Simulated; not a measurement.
# Bi2Sb: a trial structure relaxed

Aim: relax Bi2Sb from this start, marcasite type (Pnnm, No. 58), and see where it ends.

Computed with an electronic-structure code (DFT PBE, scalar-relativistic, plane waves, PAW, unless a step's input says otherwise).

1 further run of the same task is left out (it didn't finish).

## (1) The system as given

The structure is orthorhombic, space group Pnnm (No. 58). Conventional cell: a = 5.599 Å, b = 6.833 Å, c = 4.266 Å, α = 90.00°, β = 90.00°, γ = 90.00°. Sb (site symmetry 2/m) has 6 Bi at 2.82 to 2.84 Å as nearest neighbours. Bi (site symmetry m) is surrounded by 1 Bi at 2.79 Å and 3 Sb at 2.82 to 2.84 Å.

As a file:

```cif
data_structure
_symmetry_space_group_name_H-M 'P 1'
_symmetry_Int_Tables_number 1
_cell_length_a 5.5989
_cell_length_b 6.8335
_cell_length_c 4.2659
_cell_angle_alpha 90.000
_cell_angle_beta 90.000
_cell_angle_gamma 90.000
_cell_volume 163.22
loop_
_atom_site_label
_atom_site_type_symbol
_atom_site_fract_x
_atom_site_fract_y
_atom_site_fract_z
_atom_site_occupancy
Sb1 Sb 0.00000 0.00000 0.00000 1
Sb2 Sb 0.50000 0.50000 0.50000 1
Bi1 Bi 0.20040 0.37870 0.00000 1
Bi2 Bi 0.79960 0.62130 0.00000 1
Bi3 Bi 0.70040 0.12130 0.50000 1
Bi4 Bi 0.29960 0.87870 0.50000 1
```

## (2) Probe: one point at the start

Contents of input.yaml:

```yaml
crystal:
  lattice:
    - [5.5989493203, 0.0, 0.0]
    - [0.0, 6.833474437, 0.0]
    - [0.0, 0.0, 4.2659141381]
  atoms:
    - { symbol: Sb, position: [0.0, 0.0, 0.0] }
    - { symbol: Sb, position: [0.5, 0.5, 0.5] }
    - { symbol: Bi, position: [0.2004, 0.3787, 0.0] }
    - { symbol: Bi, position: [0.7996, 0.6213, 0.0] }
    - { symbol: Bi, position: [0.7004, 0.1213, 0.5] }
    - { symbol: Bi, position: [0.2996, 0.8787, 0.5] }
basis:
  ecutwfc: 420
kpoints:
  mp_grid: { grid: [4, 4, 4] }
hamiltonian:
  xc: pbe
scf:
  occupations: { method: gaussian, width: 0.1 }
  lower_state_search: "off"
output:
  forces: true
  stress: true
  eigenvalues: true
```

On the command line:

```sh
> dft run input.yaml --threads 1 --pin off --max-ram 2560MiB --backend cpu --events-out ev --progress --plain --runs-dir out
```

Log, shortened:

```text
[...]
SCF converged after 7 iterations
Free energy (F): -62550.311852 eV
[...]
E sigma→0 (E₀):  -62550.301453 eV
Entropy (-TS):   -0.020798 eV (-3.466 meV/atom)
Fermi energy:    13.562165 eV
[...]
--- Forces (eV/Å), atoms counted from 1 ---
  atom   1  Sb     0.00000000     0.00000000    -0.00000000
  atom   2  Sb     0.00000000     0.00000000     0.00000000
  atom   3  Bi    -0.08186183    -0.41478833    -0.00000000
  atom   4  Bi     0.08186183     0.41478833     0.00000000
  atom   5  Bi    -0.08186183     0.41478833     0.00000000
  atom   6  Bi     0.08186183    -0.41478833    -0.00000000
[...]
--- Stress (GPa, compression-positive) ---
       24.728695      -0.000000      -0.000000
       -0.000000      28.959982       0.000000
       -0.000000       0.000000      24.202728
  P = ⅓ Tr σ = 25.9638 GPa (259.638 kbar)
--- Band table (eV; the first three rows and the last of 27) ---
[...]
```

It took 16 s on 1 thread of Arm Neoverse V2, shared host; peak memory 0.48 GiB.

From the probe: pressure 26.0 GPa, largest force 0.42 eV/Å, gap on this mesh none (metal). Stress or forces are large, so a loose relaxation on a coarse mesh comes first.

## (3) A loose first relaxation

input.yaml: that of step 2 with these lines changed.

```diff
@@ -25 +25,6 @@
   eigenvalues: true
+relax:
+  adjacent_minimum: "off"
+  f_tol: 0.04
+  max_steps: 70
+  cell: { stress_tol: 0.4 }
```

On the command line:

```sh
> dft run input.yaml --threads 1 --pin off --max-ram 2560MiB --backend cpu --events-out ev --progress --plain --runs-dir out
```

Log:

```text
Warning: RAYON_NUM_THREADS=1 ignored (pool sized by the plan → 1); use --threads N
Engine: dft, aarch64-unknown-linux-gnu
Pseudopotentials: kind: paw
Pseudopotential: Sb, paw, valence charge 15, recommended cutoff 420 eV (normal), Sb.paw
Pseudopotential: Bi, paw, valence charge 15, recommended cutoff 420 eV (normal), Bi.paw
Functional definition: PBE
  parameter kappa = 0.804
  parameter beta = 0.06672455060314922
  exchange = pbe_x(kappa = kappa, mu = beta*pi^2/3)
  correlation = pbe_c(beta = beta)
Crystal: 6 atoms, lattice volume = 163.215 Å³
Basis set: ecut = 420 eV, 3191 PW (Γ), exchange–correlation on 80×96×60 points (8 copies of the dense FFT grid, shifted against one another)
Bands: 54, of which v1, the nominal top of the filled ones, is band 45 counted from 1 (44 counted from 0)
Symmetry: 8 space group operations
Space group: Pnnm (ITA 58), of the structure as read, at distance tolerance 5.5e-5 Å
k-points: 27 of 64
Non-local potential: Sb, projectors of the file, l = 0: 2, l = 1: 2, l = 2: 2, l = 3: 2
Non-local potential: Bi, projectors of the file, l = 0: 2, l = 1: 2, l = 2: 2, l = 3: 2
PAW form: soft (Blöchl's): semilocal exchange-correlation on the pseudo side does not see the compensation charge
PAW one-centre angular grid: Sb, 590 points (default); XC on 64 Gauss nodes
PAW one-centre angular grid: Bi, 590 points (default); XC on 64 Gauss nodes
Initial density: superposition of atomic densities (neutral atoms: chi_scale 0, normalization atom), corrected by the library's trained network
Initial wavefunctions: pseudopotential atomic-orbital guess
Functional: x = pbe(κ = 0.804, μ = 0.2195149727645171), c = pbe(β = 0.06672455060314922)
SCF iter   1: F=—  HF=-62550.314211 eV  |F-HF|=—  |Δ(HF+E_count)|=         —  Δρ=1.97e-3  dr2=8.37e-3  ethr=1.77e-3  ⟨swp⟩=7.5  Hψ=6399  notcnv=0  defer=4
preconditioner: auto → Kerker (q_TF=auto, 2.471 Å⁻¹)  [metal: Δε(μ)=0.034 eV  Ē_g=18.691 eV  σ=0.100 eV  W_gap=0.19  n_scr=42 (ndim 8)  ℏωp=24.3 eV  f_vac=0.000  D(μ)=4.10/eV (n_scr^D=28)]
SCF iter   2: F=—  HF=-62550.312114 eV  |F-HF|=—  |Δ(HF+E_count)|=   2.10e-3  Δρ=1.26e-3  dr2=2.90e-3  ethr=9.30e-6  ⟨swp⟩=2.0  Hψ=2912  notcnv=0  defer=5
SCF iter   3: F=—  HF=-62550.312007 eV  |F-HF|=—  |Δ(HF+E_count)|=   1.06e-4  Δρ=4.58e-4  dr2=4.70e-4  ethr=3.22e-6  ⟨swp⟩=2.1  Hψ=2587  notcnv=0  defer=5
SCF iter   4: F=—  HF=-62550.311931 eV  |F-HF|=—  |Δ(HF+E_count)|=   7.66e-5  Δρ=2.12e-4  dr2=6.68e-5  ethr=5.22e-7  ⟨swp⟩=2.3  Hψ=2447  notcnv=0  defer=5
SCF iter   5: F=—  HF=-62550.311851 eV  |F-HF|=—  |Δ(HF+E_count)|=   7.95e-5  Δρ=4.28e-5  dr2=4.82e-6  ethr=7.42e-8  ⟨swp⟩=2.0  Hψ=2598  notcnv=0  defer=5
SCF iter   6: F=—  HF=-62550.311852 eV  |F-HF|=—  |Δ(HF+E_count)|=   1.07e-6  Δρ=2.26e-5  dr2=7.81e-7  ethr=5.36e-9  ⟨swp⟩=2.0  Hψ=1791  notcnv=0  defer=5
SCF iter   7: F=-62550.311852 eV  HF=-62550.311852 eV  |F-HF|=1.01e-8  |Δ(HF+E_count)|=   1.27e-7  Δρ=4.40e-6  dr2=5.26e-8  ethr=1.11e-10  ⟨swp⟩=9.3  Hψ=7539  notcnv=0
SCF 1 converged in 7 iterations: F = -62550.311852 eV  dr2 = 5.26e-8
relax step   1: F+E_penalty+E_count = -62550.31185217 eV  Δ(F+E_penalty+E_count) = +0.000e0 eV  max|allowed force component| = 4.148e-1 eV/Å  Δτ_max = 0.0000 Å  P = +25.964 GPa  Ω = 163.215 Å³  (7 SCF iters, dr2 threshold 1.00e-7 eV, accepted)
Crystal: 6 atoms, lattice volume = 185.598 Å³
Basis set: ecut = 420 eV, 3643 PW (Γ), exchange–correlation on 80×96×60 points (8 copies of the dense FFT grid, shifted against one another)
Initial density: handed on by an earlier stage of this run
Initial wavefunctions: those handed on with the density
iter 1 solved again at ethr=1.66e-5 eV; its pass at ethr=3.10e-3 eV (dr2=1.50e-2 eV) is discarded
SCF iter   1: F=—  HF=-62552.880354 eV  |F-HF|=—  |Δ(HF+E_count)|=         —  Δρ=2.99e-3  dr2=1.47e-2  ethr=1.66e-5  ⟨swp⟩=2.0  Hψ=9177  notcnv=0
preconditioner: auto → Kerker (q_TF=auto, 2.418 Å⁻¹)  [metal: Δε(μ)=0.022 eV  Ē_g=8.449 eV  σ=0.100 eV  W_gap=0.13  n_scr=42 (ndim 8)  ℏωp=14.9 eV  f_vac=0.005  D(μ)=2.68/eV (n_scr^D=10)]
SCF iter   2: F=—  HF=-62552.880133 eV  |F-HF|=—  |Δ(HF+E_count)|=   2.22e-4  Δρ=1.93e-3  dr2=6.86e-3  ethr=1.63e-5  ⟨swp⟩=1.0  Hψ=1458  notcnv=0
SCF iter   3: F=—  HF=-62552.880621 eV  |F-HF|=—  |Δ(HF+E_count)|=   4.88e-4  Δρ=3.23e-4  dr2=4.30e-4  ethr=7.62e-6  ⟨swp⟩=2.8  Hψ=2371  notcnv=0
SCF iter   4: F=—  HF=-62552.880663 eV  |F-HF|=—  |Δ(HF+E_count)|=   4.29e-5  Δρ=1.22e-4  dr2=5.17e-5  ethr=4.78e-7  ⟨swp⟩=2.0  Hψ=1867  notcnv=0
SCF iter   5: F=—  HF=-62552.880676 eV  |F-HF|=—  |Δ(HF+E_count)|=   1.22e-5  Δρ=5.08e-5  dr2=7.54e-6  ethr=5.75e-8  ⟨swp⟩=2.0  Hψ=2677  notcnv=0
SCF iter   6: F=—  HF=-62552.880679 eV  |F-HF|=—  |Δ(HF+E_count)|=   3.32e-6  Δρ=1.37e-5  dr2=6.72e-7  ethr=8.38e-9  ⟨swp⟩=2.0  Hψ=1867  notcnv=0
SCF iter   7: F=-62552.880679 eV  HF=-62552.880679 eV  |F-HF|=2.61e-8  |Δ(HF+E_count)|=   4.13e-7  Δρ=5.95e-6  dr2=1.40e-7  ethr=6.67e-10  ⟨swp⟩=6.1  Hψ=5421  notcnv=0
SCF 2 converged in 7 iterations: F = -62552.880679 eV  dr2 = 1.40e-7
relax step   2: F+E_penalty+E_count = -62552.88067949 eV  Δ(F+E_penalty+E_count) = -2.569e0 eV  max|allowed force component| = 2.437e-1 eV/Å  Δτ_max = 0.0192 Å  P = +11.635 GPa  Ω = 185.598 Å³  energy of the carried Pulay correction = -5.830e-3 eV  (7 SCF iters, dr2 threshold 6.00e-7 eV, accepted)
Crystal: 6 atoms, lattice volume = 203.777 Å³
Basis set: ecut = 420 eV, 3989 PW (Γ), exchange–correlation on 80×96×60 points (8 copies of the dense FFT grid, shifted against one another)
iter 1 solved again at ethr=9.33e-6 eV; its pass at ethr=3.10e-3 eV (dr2=8.40e-3 eV) is discarded
SCF iter   1: F=—  HF=-62553.843111 eV  |F-HF|=—  |Δ(HF+E_count)|=         —  Δρ=1.98e-3  dr2=8.05e-3  ethr=9.33e-6  ⟨swp⟩=2.0  Hψ=8553  notcnv=0
preconditioner: auto → LDOS  [insulator: Δε(μ)=0.101 eV  Ē_g=8.024 eV  σ=0.100 eV  W_gap=0.52  n_scr=42 (ndim 8)  ℏωp=14.2 eV  f_vac=0.013  D(μ)=2.74/eV (n_scr^D=10)  ε∞_Penn≈4.2  β→1.0]
SCF iter   2: F=—  HF=-62553.843621 eV  |F-HF|=—  |Δ(HF+E_count)|=   5.11e-4  Δρ=4.73e-4  dr2=5.34e-4  ethr=8.94e-6  ⟨swp⟩=2.0  Hψ=1894  notcnv=0
preconditioner: auto → Resta (q_TF=auto, 2.381 Å⁻¹)  ε∞=4.2  [insulator: Δε(μ)=0.100 eV  Ē_g=8.027 eV  σ=0.100 eV  W_gap=0.52  n_scr=42 (ndim 8)  ℏωp=14.2 eV  f_vac=0.009  D(μ)=2.77/eV (n_scr^D=10)  ε∞_Penn≈4.2  β→0.5]
SCF iter   3: F=—  HF=-62553.843722 eV  |F-HF|=—  |Δ(HF+E_count)|=   1.00e-4  Δρ=1.53e-4  dr2=5.91e-5  ethr=5.93e-7  ⟨swp⟩=2.0  Hψ=2400  notcnv=0
SCF iter   4: F=—  HF=-62553.843737 eV  |F-HF|=—  |Δ(HF+E_count)|=   1.49e-5  Δρ=4.79e-5  dr2=6.82e-6  ethr=6.57e-8  ⟨swp⟩=2.3  Hψ=1790  notcnv=0
SCF iter   5: F=-62553.843739 eV  HF=-62553.843739 eV  |F-HF|=1.44e-7  |Δ(HF+E_count)|=   1.97e-6  Δρ=1.01e-5  dr2=2.85e-7  ethr=6.67e-10  ⟨swp⟩=5.9  Hψ=7840  notcnv=0
SCF 3 converged in 5 iterations: F = -62553.843739 eV  dr2 = 2.85e-7
relax step   3: F+E_penalty+E_count = -62553.84373884 eV  Δ(F+E_penalty+E_count) = -9.631e-1 eV  max|allowed force component| = 1.266e-1 eV/Å  Δτ_max = 0.0338 Å  P = +4.590 GPa  Ω = 203.777 Å³  energy of the carried Pulay correction = -1.005e-2 eV  (5 SCF iters, dr2 threshold 6.00e-7 eV, accepted)
[... 10 lines left out ...]
relax step   4: F+E_penalty+E_count = -62554.09724975 eV  Δ(F+E_penalty+E_count) = -2.535e-1 eV  max|allowed force component| = 8.378e-2 eV/Å  Δτ_max = 0.0400 Å  P = +0.673 GPa  Ω = 217.240 Å³  energy of the carried Pulay correction = -1.291e-2 eV  (5 SCF iters, dr2 threshold 6.00e-7 eV, accepted)
[... 9 lines left out ...]
relax step   5: F+E_penalty+E_count = -62554.10660029 eV  Δ(F+E_penalty+E_count) = -9.351e-3 eV  max|allowed force component| = 4.407e-2 eV/Å  Δτ_max = 0.0109 Å  P = +0.077 GPa  Ω = 220.291 Å³  energy of the carried Pulay correction = -1.353e-2 eV  (4 SCF iters, dr2 threshold 6.00e-7 eV, accepted)
[... 10 lines left out ...]
relax step   6: F+E_penalty+E_count = -62554.10725572 eV  Δ(F+E_penalty+E_count) = -6.554e-4 eV  max|allowed force component| = 1.167e-2 eV/Å  Δτ_max = 0.0122 Å  P = +0.034 GPa  Ω = 221.123 Å³  energy of the carried Pulay correction = -1.370e-2 eV  (5 SCF iters, dr2 threshold 1.21e-7 eV, accepted)
[... 12 lines left out ...]
relax step   7: F+E_penalty+E_count = -62554.15724112 eV  Δ(F+E_penalty+E_count) = -4.999e-2 eV  max|allowed force component| = 1.055e-2 eV/Å  Δτ_max = 0.0000 Å  P = +0.524 GPa  Ω = 221.123 Å³  stress off target by 9.27e-1 GPa  SCF on the basis re-selected at this cell (its energy is not comparable with the rows above)  (7 SCF iters)
[... 10 lines left out ...]
relax step   8: F+E_penalty+E_count = -62554.16479975 eV  Δ(F+E_penalty+E_count) = -7.559e-3 eV  max|allowed force component| = 1.006e-2 eV/Å  Δτ_max = 0.0062 Å  P = +0.105 GPa  Ω = 223.003 Å³  energy of the carried Pulay correction = -3.240e-4 eV  (4 SCF iters, dr2 threshold 6.00e-7 eV, accepted)
iter 1 solved again at ethr=9.04e-8 eV; its pass at ethr=3.10e-3 eV (dr2=8.13e-5 eV) is discarded
SCF iter   1: F=—  HF=-62554.164766 eV  |F-HF|=—  |Δ(HF+E_count)|=         —  Δρ=8.39e-5  dr2=6.03e-7  ethr=9.04e-8  ⟨swp⟩=4.0  Hψ=10658  notcnv=0
preconditioner: auto → LDOS  [metal: Δε(μ)=0.077 eV  Ē_g=7.655 eV  σ=0.100 eV  W_gap=0.40  n_scr=50 (ndim 8)  ℏωp=13.6 eV  f_vac=0.021  D(μ)=3.82/eV (n_scr^D=20)  β→1.0]
SCF iter   2: F=—  HF=-62554.165129 eV  |F-HF|=—  |Δ(HF+E_count)|=   3.63e-4  Δρ=8.08e-6  dr2=2.03e-7  ethr=6.70e-10  ⟨swp⟩=2.0  Hψ=2488  notcnv=0
SCF iter   3: F=—  HF=-62554.165129 eV  |F-HF|=—  |Δ(HF+E_count)|=   3.41e-7  Δρ=4.03e-6  dr2=3.30e-8  ethr=2.25e-10  ⟨swp⟩=2.0  Hψ=2406  notcnv=0
SCF iter   4: F=-62554.165129 eV  HF=-62554.165129 eV  |F-HF|=2.65e-8  |Δ(HF+E_count)|=   2.48e-7  Δρ=1.13e-6  dr2=2.31e-9  ethr=4.27e-12  ⟨swp⟩=5.1  Hψ=6522  notcnv=0
SCF 9 converged in 4 iterations: F = -62554.165129 eV  dr2 = 2.31e-9
relax step   9: F+E_penalty+E_count = -62554.16512899 eV  Δ(F+E_penalty+E_count) = -3.292e-4 eV  max|allowed force component| = 1.003e-2 eV/Å  Δτ_max = 0.0000 Å  P = +0.103 GPa  Ω = 223.003 Å³  stress off target by 2.27e-1 GPa  SCF on the basis re-selected at this cell (its energy is not comparable with the rows above)  (4 SCF iters)
basis re-selected at this cell: Δ(F+E_penalty+E_count) = -3.292e-4 eV, ΔP = -0.002 GPa vs the last step (what re-selecting the basis moved, of the pressure what is left beyond the Pulay correction that the steps carried, after the strain that the cell walked since its last selection, with what the two solves' SCF thresholds leave and, on support functions, any second-order correction that the steps lacked; it is no measure of the basis error at this ecutwfc). This SCF's stress stands 2.27e-1 GPa from its target on what of the cell is left free (relax.cell.stress_tol is 4.00e-1 GPa) and its largest allowed force component is 1.00e-2 eV/Å (relax.f_tol is 4.00e-2 eV/Å): within both
SCF converged after 4 iterations
Free energy (F): -62554.165129 eV
Harris-Foulkes:  -62554.165129 eV  (|F-HF|=2.65e-8)
Internal energy: -62554.146020 eV  (E = F + TS)
E sigma→0 (E₀):  -62554.155574 eV
Entropy (-TS):   -0.019109 eV (-3.185 meV/atom)
Fermi energy:    8.477372 eV
--- Per-component energies (eV) ---
  E_band       = -893.136362
  E_kinetic    = 1620.045122
  E_local      = -10096.837201  (includes V_loc(G=0)·N_el)
  E_nonlocal   = 2961.433368
  E_hartree    = 3759.855248
  E_xc         = -879.357664
  E_vxc        = -765.853495  (∫ρ·V_xc dr)
  E_paw        = -51802.544528  (= ΣΔE_a)
  E_vpaw       = -2131.635010  (= ΣTr[D̂ρ^β])
  E_aug_tail   = -0.001750  (compensation charges beyond the density's cutoff)
  E_ewald      = -8116.738614
  E_smearing   = -0.019109  (= −TS)
  E_closure    = 0.000000  (closes the sum)
  Σ components = -62554.165129   (vs F -62554.165129, Δ=0.00e0)
--- Forces (eV/Å), atoms counted from 1 ---
  atom   1  Sb     0.00000000    -0.00000000     0.00000000
  atom   2  Sb     0.00000000     0.00000000     0.00000000
  atom   3  Bi     0.01002832    -0.00692192     0.00000000
  atom   4  Bi    -0.01002832     0.00692192    -0.00000000
  atom   5  Bi     0.01002832     0.00692192     0.00000000
  atom   6  Bi    -0.01002832    -0.00692192    -0.00000000
  max |Σ_I F_I| component: 8.67e-19 eV/Å
--- Stress (GPa, compression-positive) ---
        0.048093      -0.000000      -0.000000
       -0.000000       0.226953       0.000000
       -0.000000       0.000000       0.034803
  P = ⅓ Tr σ = 0.1033 GPa (1.033 kbar)
--- Band table (eV; the first three rows and the last of 27) ---
  k-point 0: bands = ["-20.6838", "-20.6835", "-20.6816", "-20.6809", "-20.6740", "-20.6739", "-20.6687", "-20.6683", "-20.6665", "-20.6665", "-14.4649", "-14.4616", "-14.3558", "-14.3482", "-14.3421", "-14.3333", "-14.3102", "-14.3021", "-14.3019", "-14.3016", "-14.3008", "-14.2943", "-14.2929", "-14.2878", "-14.2536", "-14.2514", "-14.2370", "-14.2352", "-14.1732", "-14.1660", "-4.1216", "-2.8412", "-1.8024", "-1.3840", "-0.7154", "0.8950", "4.7549", "5.2657", "5.3625", "5.5919", "6.6268", "7.4441", "8.1960", "8.2151", "8.5863", "8.6291", "9.0300", "9.2703", "10.1693", "10.5460", "10.9720", "11.1383", "11.2003", "12.5978"]
  k-point 1: bands = ["-20.6838", "-20.6836", "-20.6809", "-20.6804", "-20.6739", "-20.6739", "-20.6688", "-20.6685", "-20.6663", "-20.6663", "-14.4639", "-14.4616", "-14.3544", "-14.3490", "-14.3418", "-14.3356", "-14.3074", "-14.3049", "-14.3045", "-14.3028", "-14.2990", "-14.2947", "-14.2911", "-14.2866", "-14.2530", "-14.2515", "-14.2377", "-14.2365", "-14.1703", "-14.1651", "-3.8194", "-2.7381", "-1.6263", "-1.3073", "-0.9147", "0.3951", "4.6903", "5.1018", "5.1180", "5.6680", "6.3528", "6.4563", "6.9977", "7.4733", "8.1255", "8.9829", "9.0032", "10.3821", "10.5019", "10.7123", "10.8040", "11.0702", "12.1098", "12.6182"]
  k-point 2: bands = ["-20.6838", "-20.6838", "-20.6800", "-20.6800", "-20.6738", "-20.6738", "-20.6688", "-20.6688", "-20.6661", "-20.6661", "-14.4623", "-14.4623", "-14.3514", "-14.3514", "-14.3397", "-14.3397", "-14.3074", "-14.3074", "-14.3041", "-14.3041", "-14.2968", "-14.2968", "-14.2868", "-14.2868", "-14.2519", "-14.2519", "-14.2382", "-14.2382", "-14.1658", "-14.1658", "-3.0952", "-3.0952", "-1.3292", "-1.3292", "-0.6138", "-0.6138", "4.9597", "4.9597", "5.0710", "5.0710", "6.0748", "6.0748", "7.1438", "7.1438", "7.6253", "7.6253", "9.3339", "9.3339", "10.5024", "10.5024", "11.8685", "11.8685", "13.1409", "13.1409"]
  k-point 26: bands = ["-20.6838", "-20.6838", "-20.6800", "-20.6800", "-20.6738", "-20.6738", "-20.6688", "-20.6688", "-20.6661", "-20.6661", "-14.4608", "-14.4608", "-14.3527", "-14.3527", "-14.3392", "-14.3392", "-14.3117", "-14.3117", "-14.2986", "-14.2986", "-14.2949", "-14.2949", "-14.2917", "-14.2917", "-14.2493", "-14.2493", "-14.2383", "-14.2383", "-14.1674", "-14.1674", "-2.7251", "-2.7251", "-1.9791", "-1.9791", "-0.4008", "-0.4008", "4.3053", "4.3053", "5.3563", "5.3563", "5.7409", "5.7409", "7.3841", "7.3841", "8.5528", "8.5528", "10.7064", "10.7064", "10.8352", "10.8352", "11.5754", "11.5754", "11.7250", "11.7250"]
--- Relaxed structure (7 steps of the walk, 7 accepted, 2 SCFs on fresh bases) ---
  F+E_penalty+E_count = -62554.16512899 eV   max|allowed force component| = 1.003e-2 eV/Å   (the final SCF, on the basis selected at the relaxed cell)
  cell:  # Å, volume = 223.0029 Å³
    - [6.028894259770255, 1.460131605399011e-32, -5.524822290698961e-33]
    - [1.7820793562059404e-32, 7.90447431192484, 9.622965963127195e-17]
    - [-4.209435765909004e-33, 6.007302278075294e-17, 4.67950338802058]
  atoms:
    - { symbol: Sb, position: [-4.001973158927104e-19, -4.2309455021009266e-20, -5.126059472597883e-35] }
    - { symbol: Sb, position: [0.5, 0.49999999999999994, 0.49999999999999994] }
    - { symbol: Bi, position: [0.18650860362060426, 0.37380470540958616, -4.352998628513743e-19] }
    - { symbol: Bi, position: [0.8134913963793957, 0.6261952945904137, 4.352998628513758e-19] }
    - { symbol: Bi, position: [0.6865086036206043, 0.1261952945904138, 0.49999999999999994] }
    - { symbol: Bi, position: [0.3134913963793957, 0.8738047054095861, 0.49999999999999994] }
```

Wall time 2.7 min (1 thread of Arm Neoverse V2, shared host); peak memory 0.58 GiB.

The steps of the relaxation:

| step | energy from step 1 (eV/cell) | largest force component (eV/Å) | pressure (GPa) | volume (Å³) |
| --- | --- | --- | --- | --- |
| 1 | 0.0000 | 0.4148 | 25.96 | 163.22 |
| 2 | -2.5688 | 0.2437 | 11.64 | 185.60 |
| 3 | -3.5319 | 0.1266 | 4.59 | 203.78 |
| 4 | -3.7854 | 0.0838 | 0.67 | 217.24 |
| 5 | -3.7947 | 0.0441 | 0.08 | 220.29 |
| 6 | -3.7954 | 0.0117 | 0.03 | 221.12 |
| 7 | -3.8454 | 0.0105 | 0.52 | 221.12 |
| 8 | -3.8529 | 0.0101 | 0.11 | 223.00 |
| 9 | -3.8533 | 0.0100 | 0.10 | 223.00 |

Step 1 is the start. Steps 7, 9 each repeat the geometry before them on a plane-wave basis chosen anew, so the energy can jump there without any move.

|  | before | after | change |
| --- | --- | --- | --- |
| a (Å) | 5.599 | 6.029 | +7.7 % |
| b (Å) | 6.833 | 7.904 | +15.7 % |
| c (Å) | 4.266 | 4.680 | +9.7 % |
| volume (Å³/atom) | 27.20 | 37.17 | +36.6 % |
| shortest distance (Å) | 2.790 | 3.006 | +7.8 % |
| space group (0.01 Å) | Pnnm | Pnnm | same |

The run keeps the 8 symmetry operations of the start, so it could not have lowered the symmetry.

(Part 1 of 2 ends here.)
